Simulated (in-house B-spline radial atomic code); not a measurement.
# Dy¹²⁺: density, ELF and screening along the radius

How do the shells of Dy¹²⁺ show in real space, and how much do the settings move them?

The numbers are computed with in-house B-spline radial atomic code version 1 (several methods, spin-polarised, as named in each step; spherical all-electron atom at the radial basis limit), except any that are marked as measured or tabulated.

**1. The atom as given**

- element: dysprosium (Z = 66)
- charge: +12
- electrons: 54
- configuration: [Kr] 4d10 4f6 5s2
- nucleus: point (non-relativistic runs) or finite (X2C runs)

Outer shells as boxes (Hund's rule):

[Kr] 4d10 4f6 5s2
```
[Kr] core
4d [↑↓][↑↓][↑↓][↑↓][↑↓]
4f [↑ ][↑ ][↑ ][↑ ][↑ ][↑ ][  ]
5s [↑↓]
```

Where spins are not typed, each open shell is filled with up spins first.

**2. LDA (VWN5), non-rel.**

Settings of the run:

```ini
Z = 66
electrons = 54.0
configuration = [Kr] 4d10 4f6 5s2
hamiltonian = nr
method = lda,vwn
spin_polarised = True
```

On the command line:

```bash
$ python run_scf.py task.json out
```

task.json lists these runs, among others, and the program works through them in turn.

Main fields of the result record, rounded:

```text
status: converged
scf [iteration, energy, orbital gradient]:
  - [1, -11512.8578191, 2.5]
  - [2, -11562.803962, 1.63]
  - [3, -11592.6649317, 0.388]
  - [4, -11594.6158993, 0.0868]
  - [5, -11594.6641834, 0.0499]
  - [6, -11594.6949323, 0.00654]
  - [7, -11594.695358, 0.000202]
  - [8, -11594.6953581, 4.7e-06]
  - [9, -11594.6953581, 5.38e-07]
energy [hartree]: {"total": -11594.6953581, "kinetic": 11590.353376, "nuclear": -27086.3187553, "coulomb": 4138.34379037, "xc": -237.07376928}
orbitals [hartree, bohr; first row names the columns]:
  - ["name", "occ", "eps", "<r>", "<r^2>", "<1/r>", "r_max", "density_at_nucleus", "spin_orbit_zeta"]
  - ["1s up", 1.0, -1851.9838, 0.022991, 0.00070653, 65.416, 0.015247, 89894.0, "-"]
  - ["1s down", 1.0, -1851.9843, 0.022991, 0.00070653, 65.415, 0.015247, 89894.0, "-"]
  - ["2s up", 1.0, -304.09569, 0.097714, 0.011196, 15.236, 0.08343, 9731.5, "-"]
  - ["2s down", 1.0, -304.08784, 0.097709, 0.011195, 15.236, 0.083429, 9732.3, "-"]
  - ["2p up", 3.0, -290.30613, 0.082796, 0.0083118, 15.268, 0.064868, "-", 16.778]
  - ["2p down", 3.0, -290.3016, 0.082792, 0.008311, 15.269, 0.064867, "-", 16.779]
  - ["3s up", 1.0, -74.154523, 0.25145, 0.072029, 5.7671, 0.23177, 2072.3, "-"]
  - ["3s down", 1.0, -74.00486, 0.2512, 0.071889, 5.7742, 0.23162, 2077.7, "-"]
  - ["3p up", 3.0, -67.941746, 0.24114, 0.067213, 5.7123, 0.21916, "-", 3.4375]
  - ["3p down", 3.0, -67.804693, 0.24087, 0.06706, 5.7195, 0.21901, "-", 3.447]
  - ["3d up", 5.0, -56.316844, 0.21339, 0.053359, 5.618, 0.17431, "-", 0.52351]
  - ["3d down", 5.0, -56.215664, 0.21308, 0.053192, 5.6248, 0.17416, "-", 0.52505]
  - ["4s up", 1.0, -21.124742, 0.55883, 0.35161, 2.5022, 0.52415, 506.01, "-"]
  - ["4s down", 1.0, -20.883603, 0.55952, 0.35251, 2.4977, 0.52426, 503.77, "-"]
  - ["4p up", 3.0, -18.64381, 0.56854, 0.36653, 2.4162, 0.52744, "-", 0.79289]
  - ["4p down", 3.0, -18.405095, 0.56945, 0.36775, 2.411, 0.52759, "-", 0.78868]
  - ["4d up", 5.0, -14.178055, 0.58988, 0.40085, 2.2336, 0.52883, "-", 0.1039]
  - ["4d down", 5.0, -13.943453, 0.59158, 0.40333, 2.2266, 0.52919, "-", 0.10308]
  - ["4f up", 6.0, -8.5444805, 0.64163, 0.48974, 1.8909, 0.49685, "-", 0.01385]
  - ["5s up", 1.0, -8.4858224, 1.1592, 1.4932, 1.1588, 1.1143, 127.96, "-"]
  - ["5s down", 1.0, -8.3774558, 1.1686, 1.5171, 1.1469, 1.1214, 124.78, "-"]
sum_r [bohr^k]: {"-1": 410.3988, "1": 21.43645, "2": 14.02971}
density_at_nucleus [bohr^-3]: 204664.1
spin_density_at_nucleus [bohr^-3]: -0.72117
mass_velocity [hartree]: -1584.472
darwin [hartree]: 1129.89
radius_at_0.001 [bohr]: 2.228
radius_enclosing_fraction [bohr]: {"0.5": 0.3086, "0.9": 0.8165, "0.99": 1.432}
slater [hartree]:
  F0(4f up,4f up): 1.418
  F2(4f up,4f up): 0.71049
  F4(4f up,4f up): 0.45375
  F6(4f up,4f up): 0.32881
  F0(4f up,5s up): 0.92375
  G3(4f up,5s up): 0.12156
  F0(4f up,5s down): 0.91754
  F0(5s up,5s up): 0.77337
  F0(5s up,5s down): 0.77028
  F0(5s down,5s down): 0.76724
```

Wall time 0.96 s (1 thread, shared host).

radius_at_0.001 is where the density falls to 0.001 electrons per bohr³.

The record's radial tables, every 2nd point:

```
r (bohr)  4πr²n (1/bohr)      ELF  screened charge r·V (e)  reduced gradient s  4πr²(n↑−n↓)
 0.00344           19.34   0.9988                    64.60              0.4200     -0.00007
 0.00515           34.61   0.9979                    63.93              0.4513   -0.0001452
 0.00772           55.58   0.9947                    62.95              0.5005   -0.0002964
  0.0116           76.15   0.9794                    61.57              0.5768   -0.0006737
  0.0173           84.16   0.8792                    59.71              0.6718    -0.001706
  0.0260           77.50   0.4725                    57.16              0.6655    -0.004399
  0.0390           81.49   0.3570                    53.77              0.3615    -0.009012
  0.0584           108.7   0.6798                    49.37              0.2973     -0.01009
  0.0875           107.6   0.6230                    44.03              0.4562      0.01768
   0.131           90.37   0.3687                    37.89              0.3043       0.2501
   0.197           101.2   0.7122                    31.09              0.3196        1.589
   0.295           56.90   0.3736                    24.75              0.5841        5.398
   0.442           50.44   0.5491                    18.83              0.1716        9.576
   0.662           38.89   0.6961                    14.36              0.5411        8.058
   0.992           10.13   0.2588                    12.52               1.014        2.909
    1.49           1.786   0.2566                    12.05               2.040       0.2942
    2.23         0.06193  0.05771                    12.00               9.962     0.002620
    3.34         0.00009  0.00007                    12.00               129.0      0.00000
```

**3. PBE, non-rel.**

Settings of the run:

```ini
Z = 66
electrons = 54.0
configuration = [Kr] 4d10 4f6 5s2
hamiltonian = nr
method = pbe,pbe
spin_polarised = True
```

From the record:

```text
status: converged
scf [iteration, energy, orbital gradient]:
  - [1, -11519.8057808, 2.48]
  - [2, -11570.5060841, 1.6]
  - [3, -11599.6530764, 0.373]
  - [4, -11601.5864113, 0.0872]
  - [5, -11601.6339101, 0.0497]
  - [6, -11601.6656003, 0.00596]
  - [7, -11601.665882, 0.000185]
  - [8, -11601.6658821, 9.16e-06]
  - [9, -11601.6658821, 9.09e-07]
  - [10, -11601.6658821, 2.43e-08]
energy [hartree]: {"total": -11601.6658821, "kinetic": 11598.7285394, "nuclear": -27095.39149, "coulomb": 4139.11536547, "xc": -244.118297053}
orbitals [hartree, bohr; first row names the columns]:
  - ["name", "occ", "eps", "<r>"]
  - ["1s up", 1.0, -1853.5314, 0.022977]
  - ["1s down", 1.0, -1853.532, 0.022977]
  - ["2s up", 1.0, -304.28232, 0.097659]
  - ["2s down", 1.0, -304.27785, 0.097655]
  - ["2p up", 3.0, -290.37687, 0.082775]
  - ["2p down", 3.0, -290.37463, 0.082772]
  - ["3s up", 1.0, -74.194748, 0.2512]
  - ["3s down", 1.0, -74.045961, 0.25091]
  - ["3p up", 3.0, -67.949057, 0.24098]
  - ["3p down", 3.0, -67.814, 0.24067]
  - ["3d up", 5.0, -56.304405, 0.21331]
  - ["3d down", 5.0, -56.207686, 0.21297]
  - ["4s up", 1.0, -21.15688, 0.5584]
  - ["4s down", 1.0, -20.910158, 0.55902]
  - ["4p up", 3.0, -18.661211, 0.56828]
  - ["4p down", 3.0, -18.415996, 0.5691]
  - ["4d up", 5.0, -14.179202, 0.58975]
  - ["4d down", 5.0, -13.93596, 0.59137]
  - ["4f up", 6.0, -8.5310038, 0.64141]
  - ["5s up", 1.0, -8.4610129, 1.1608]
  - ["5s down", 1.0, -8.3441568, 1.1707]
sum_r [bohr^k]: {"-1": 410.5362, "1": 21.43157, "2": 14.02498}
```

Wall time 0.48 s (1 thread, shared host).

Fields along the radius, from the same record (one point in 4):

```
r (bohr)  4πr²n (1/bohr)      ELF  screened charge r·V (e)  reduced gradient s  4πr²(n↑−n↓)
 0.00344           19.37   0.9989                    64.60              0.4200     -0.00006
 0.00772           55.65   0.9947                    62.95              0.5006   -0.0002718
  0.0174           84.19   0.8758                    59.68              0.6734    -0.001826
  0.0390           81.49   0.3569                    53.77              0.3610    -0.009689
  0.0876           107.6   0.6219                    44.01              0.4571      0.01673
   0.197           101.3   0.7130                    31.09              0.3194        1.578
   0.442           50.45   0.5496                    18.83              0.1691        9.575
   0.994           9.999   0.2558                    12.51               1.020        2.882
    2.23         0.06406  0.06222                    12.00               9.783     0.002518
```

**4. Hartree-Fock, non-rel.**

Settings of the run:

```ini
Z = 66
electrons = 54.0
configuration = [Kr] 4d10 4f6 5s2
hamiltonian = nr
method = hf
spin_polarised = True
```

From the record:

```text
status: converged
scf [iteration, energy, orbital gradient]:
  - [1, -11517.3863801, 2.48]
  - [2, -11578.5746779, 1.35]
  - [3, -11597.3908055, 0.371]
  - [4, -11599.128949, 0.113]
  - [5, -11599.2428503, 0.0538]
  - [6, -11599.2749566, 0.00318]
  - [7, -11599.275009, 0.000582]
  - [8, -11599.2750111, 4.05e-05]
  - [9, -11599.2750111, 6.76e-06]
  - [10, -11599.2750111, 5.08e-07]
energy [hartree]: {"total": -11599.2750111, "kinetic": 11599.2749111, "nuclear": -27096.3097974, "coulomb": 4138.86694411, "exact_exchange": -241.107068898}
orbitals [hartree, bohr; first row names the columns]:
  - ["name", "occ", "eps", "<r>"]
  - ["1s up", 1.0, -1871.3421, 0.022975]
  - ["1s down", 1.0, -1871.3436, 0.022976]
  - ["2s up", 1.0, -311.68612, 0.097575]
  - ["2s down", 1.0, -311.67632, 0.097568]
  - ["2p up", 3.0, -296.92266, 0.08283]
  - ["2p down", 3.0, -296.91729, 0.082823]
  - ["3s up", 1.0, -77.739886, 0.25038]
  - ["3s down", 1.0, -77.48648, 0.24988]
  - ["3p up", 3.0, -71.059319, 0.24064]
  - ["3p down", 3.0, -70.795879, 0.24001]
  - ["3d up", 5.0, -58.792498, 0.21337]
  - ["3d down", 5.0, -58.525544, 0.21242]
  - ["4s up", 1.0, -22.911733, 0.55642]
  - ["4s down", 1.0, -22.440868, 0.55727]
  - ["4p up", 3.0, -20.165828, 0.56797]
  - ["4p down", 3.0, -19.648249, 0.56932]
  - ["4d up", 5.0, -15.291444, 0.58921]
  - ["4d down", 5.0, -14.62188, 0.59283]
  - ["4f up", 6.0, -9.1732524, 0.63682]
  - ["5s up", 1.0, -8.6317362, 1.1749]
  - ["5s down", 1.0, -8.5322781, 1.1853]
sum_r [bohr^k]: {"-1": 410.5501, "1": 21.4261, "2": 14.02404}
```

Wall time 0.71 s (1 thread, shared host).

Fields along the radius, from the same record (one point in 4):

```
r (bohr)  4πr²n (1/bohr)     ELF  screened charge r·V (e)  reduced gradient s  4πr²(n↑−n↓)
 0.00345           19.45  0.9989                    64.60              0.4200     -0.00010
 0.00776           55.95  0.9947                    62.94              0.5012   -0.0004016
  0.0174           84.21  0.8762                    59.68              0.6736    -0.002365
  0.0392           81.70  0.3589                    53.72              0.3570     -0.01256
  0.0883           107.1  0.6153                    43.90              0.4599      0.01159
   0.198           101.3  0.7170                    31.00              0.3226        1.588
   0.446           50.79  0.5652                    18.70              0.1685        9.775
    1.00           9.623  0.2426                    12.50               1.043        2.726
    2.26         0.05896  0.1005                    12.00               10.05    0.0008990
```

**5. RPBE, non-rel.**

Settings: those of step 4 with these lines changed.

```diff
@@ -4,3 +4,3 @@
 hamiltonian = nr
-method = hf
+method = rpbe,pbe
 spin_polarised = True
```

From the record:

```text
status: converged
scf [iteration, energy, orbital gradient]:
  - [1, -11520.2175687, 2.48]
  - [2, -11571.0802743, 1.59]
  - [3, -11600.0599095, 0.375]
  - [4, -11601.9926024, 0.086]
  - [5, -11602.040376, 0.0501]
  - [6, -11602.0723981, 0.00588]
  - [7, -11602.0726563, 0.000193]
  - [8, -11602.0726564, 1.24e-05]
  - [9, -11602.0726564, 1.01e-06]
  - [10, -11602.0726564, 2.9e-08]
energy [hartree]: {"total": -11602.0726564, "kinetic": 11599.1353061, "nuclear": -27095.9076296, "coulomb": 4139.23341157, "xc": -244.533744509}
orbitals [hartree, bohr; first row names the columns]:
  - ["name", "occ", "eps", "<r>"]
  - ["1s up", 1.0, -1853.5982, 0.022976]
  - ["1s down", 1.0, -1853.5988, 0.022976]
  - ["2s up", 1.0, -304.29122, 0.097655]
  - ["2s down", 1.0, -304.28709, 0.097651]
  - ["2p up", 3.0, -290.36416, 0.082777]
  - ["2p down", 3.0, -290.36216, 0.082774]
  - ["3s up", 1.0, -74.195192, 0.25117]
  - ["3s down", 1.0, -74.045702, 0.25088]
  - ["3p up", 3.0, -67.944244, 0.24097]
  - ["3p down", 3.0, -67.808902, 0.24065]
  - ["3d up", 5.0, -56.300096, 0.21331]
  - ["3d down", 5.0, -56.203818, 0.21295]
  - ["4s up", 1.0, -21.159013, 0.55838]
  - ["4s down", 1.0, -20.913197, 0.55897]
  - ["4p up", 3.0, -18.661486, 0.56828]
  - ["4p down", 3.0, -18.416676, 0.56906]
  - ["4d up", 5.0, -14.178391, 0.58973]
  - ["4d down", 5.0, -13.934281, 0.59126]
  - ["4f up", 6.0, -8.5281702, 0.64116]
  - ["5s up", 1.0, -8.4495115, 1.161]
  - ["5s down", 1.0, -8.3283003, 1.1716]
sum_r [bohr^k]: {"-1": 410.5441, "1": 21.43001, "2": 14.02346}
```

Wall time 0.47 s (1 thread, shared host).

Fields along the radius, from the same record (one point in 4):

```
r (bohr)  4πr²n (1/bohr)      ELF  screened charge r·V (e)  reduced gradient s  4πr²(n↑−n↓)
 0.00344           19.37   0.9989                    64.60              0.4200     -0.00004
 0.00773           55.73   0.9947                    62.95              0.5008   -0.0002303
  0.0174           84.19   0.8758                    59.68              0.6735    -0.001841
  0.0390           81.48   0.3568                    53.77              0.3610    -0.009956
  0.0876           107.6   0.6220                    44.01              0.4572      0.01644
   0.197           101.3   0.7130                    31.09              0.3194        1.575
   0.443           50.54   0.5534                    18.79              0.1696        9.589
   0.994           9.989   0.2554                    12.51               1.022        2.885
    2.23         0.06534  0.06507                    12.00               9.698     0.002365
```

**6. Results**

| run | total energy (hartree) | highest level (eV) | radius holding 50 / 90 / 99 % (bohr) | radius at n = 0.001 (bohr) | ELF minima on the full grid (bohr) |
| --- | --- | --- | --- | --- | --- |
| LDA (VWN5), non-rel. | -11594.6954 | -227.96 | 0.309 / 0.817 / 1.43 | 2.23 | 0.032, 0.13, 0.36, 1.2 |
| PBE, non-rel. | -11601.6659 | -227.06 | 0.308 / 0.816 / 1.43 | 2.23 | 0.032, 0.13, 0.36, 1.2 |
| Hartree-Fock, non-rel. | -11599.2750 | -232.18 | 0.308 / 0.814 / 1.44 | 2.25 | 0.032, 0.13, 0.36, 1.2 |
| RPBE, non-rel. | -11602.0727 | -226.62 | 0.308 / 0.815 / 1.43 | 2.24 | 0.032, 0.13, 0.36, 1.2 |

**Reading.** In the first run ELF has 4 minima on the grid, which mark the borders between shells. On the record's full grid the screened charge (r times the electrostatic potential) falls from 65.9 near the nucleus to 12.00 at 4.1 bohr; far out it tends to the net charge, 12. The grid is coarse (about 22 % a step), so the places of minima are rough.

Members of this set that are not shown: 4 used exact exchange with fractional occupations of an open shell, which is unsound here.
